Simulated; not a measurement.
# CH5F3GaN: single point in a Gaussian basis from a Python script

A script is to give a single point in a Gaussian basis; the system is CH5F3GaN.

All numbers are computed with an electronic-structure code through its Python package. Level of theory: PBE0+D4/def2-SVP.

## Step 1: The structure

Bond lengths: N1–Ga2 1.911 Å, Ga2–C3 1.998 Å, C3–F4 1.381 Å, C3–F5 1.381 Å, C3–F6 1.381 Å, N1–H7 1.044 Å, N1–H8 1.044 Å, N1–H9 1.044 Å, Ga2–H10 1.610 Å, Ga2–H11 1.610 Å. Angles (14 of 18 angles, heavy atoms first): N1–Ga2–C3 109.4°, Ga2–C3–F4 109.5°, Ga2–C3–F5 109.5°, Ga2–C3–F6 109.5°, F4–C3–F5 109.5°, F4–C3–F6 109.5°, F5–C3–F6 109.5°, N1–Ga2–H10 109.4°, N1–Ga2–H11 109.4°, C3–Ga2–H10 109.4°, C3–Ga2–H11 109.4°, Ga2–N1–H7 109.8°, Ga2–N1–H8 109.9°, Ga2–N1–H9 109.8°.

The script holds or builds the structure itself.

## Step 2: The script

The input, energy_ch5f3gan.py:

```python
# -*- coding: utf-8 -*-
"""Single point of CH5F3GaN."""

import json

import dft as az
from ase import Atoms


def main():
    atoms = Atoms(["N", "Ga", "C", "F", "F", "F", "H", "H", "H", "H", "H"], positions=[
        (-1.5346, 0.3955, 0.4246),
        (-0.1037, -0.7737, -0.0621),
        (1.5577, 0.2973, -0.3517),
        (1.3444, 1.2126, -1.3641),
        (2.5935, -0.5463, -0.7037),
        (1.883, 0.9656, 0.8127),
        (-1.2932, 0.9041, 1.3042),
        (-2.4076, -0.1569, 0.5779),
        (-1.6994, 1.0904, -0.3374),
        (0.1441, -1.8384, 1.1197),
        (-0.4843, -1.5502, -1.4201),
    ])
    mol = az.Crystal.molecule_from_ase(atoms)

    calc = mol.calculation()
    calc = calc.basis(gaussian="def2-SVP")
    calc = calc.functional("pbe0", dispersion="d4")
    data = calc.session().plan(threads=1).execute().report

    print("reference energy %16.6f eV" % data["reference_energy_ev"])
    print("total energy     %16.6f eV" % data["free_energy_ev"])
    print("occupied orbitals outside the frozen core (up, down):", data["n_occupied"], " frozen:", data["n_frozen"], " virtual:", data["n_virtual"])

    field = data["mean_field"]
    print("<S^2> =", round(abs(field["state"]["spin_squared"]), 4), " all-electron relativity setting:", field["relativity"])
    print("passes:", field["passes"])
    if "symmetry" in field:
        print("occupied orbitals by irrep:", field["symmetry"]["occupied"])
    with open("ch5f3gan.json", "w") as handle:
        json.dump({k: data[k] for k in ("free_energy_ev", "reference_energy_ev", "n_occupied", "n_virtual")}, handle, indent=1)


if __name__ == "__main__":
    main()
```

## Step 3: The input behind the calls

The engine receives this input:

```yaml
crystal:
  periodic: [false, false, false]
  atoms:
    - { symbol: "N", position_ang: [-1.5346, 0.3955, 0.4246] }
    - { symbol: Ga, position_ang: [-0.1037, -0.7737, -0.0621] }
    - { symbol: C, position_ang: [1.5577, 0.2973, -0.3517] }
    - { symbol: F, position_ang: [1.3444, 1.2126, -1.3641] }
    - { symbol: F, position_ang: [2.5935, -0.5463, -0.7037] }
    - { symbol: F, position_ang: [1.883, 0.9656, 0.8127] }
    - { symbol: H, position_ang: [-1.2932, 0.9041, 1.3042] }
    - { symbol: H, position_ang: [-2.4076, -0.1569, 0.5779] }
    - { symbol: H, position_ang: [-1.6994, 1.0904, -0.3374] }
    - { symbol: H, position_ang: [0.1441, -1.8384, 1.1197] }
    - { symbol: H, position_ang: [-0.4843, -1.5502, -1.4201] }
basis:
  gaussian:
    orbitals: def2-SVP
hamiltonian:
  xc: pbe0
  dispersion: d4
```

## Step 4: Running it

Run with:

```console
$ python energy_ch5f3gan.py
```

The log of the run:

```text
reference energy    -63104.567550 eV
total energy        -63104.751850 eV
occupied orbitals outside the frozen core (up, down): [38, 38]  frozen: 0  virtual: [89, 89]
<S^2> = 0.0  all-electron relativity setting: none
passes: {'evaluations': 16, 'products': 12}
occupied orbitals by irrep: [{'A': 38}, {'A': 38}]
```

Wall time 4.6 s (1 thread of Intel Xeon Platinum 8488C (Sapphire Rapids), shared host); peak memory 0.38 GiB.

It wrote ch5f3gan.json:

```json
{
 "free_energy_ev": -63104.75185042559,
 "reference_energy_ev": -63104.56754963075,
 "n_occupied": [
  38,
  38
 ],
 "n_virtual": [
  89,
  89
 ]
}
```

A comment line of the script is reworded here; the code is as run.

## Step 5: What the engine kept of the run

From the engine's report, whether the script printed it or not:

```csv
item,value
SCF cycles in all,18
orbitals,127
total energy (eV),-63104.75185
```

## Step 6: What came out

```
    quantity           value
total energy  -63104.7519 eV
```

What this shows: The run converged in 18 cycles with 127 orbitals. The geometry is a force-field or estimated start, not a minimum of this method, and the basis set is short of its limit. Total less reference energy is the dispersion correction.
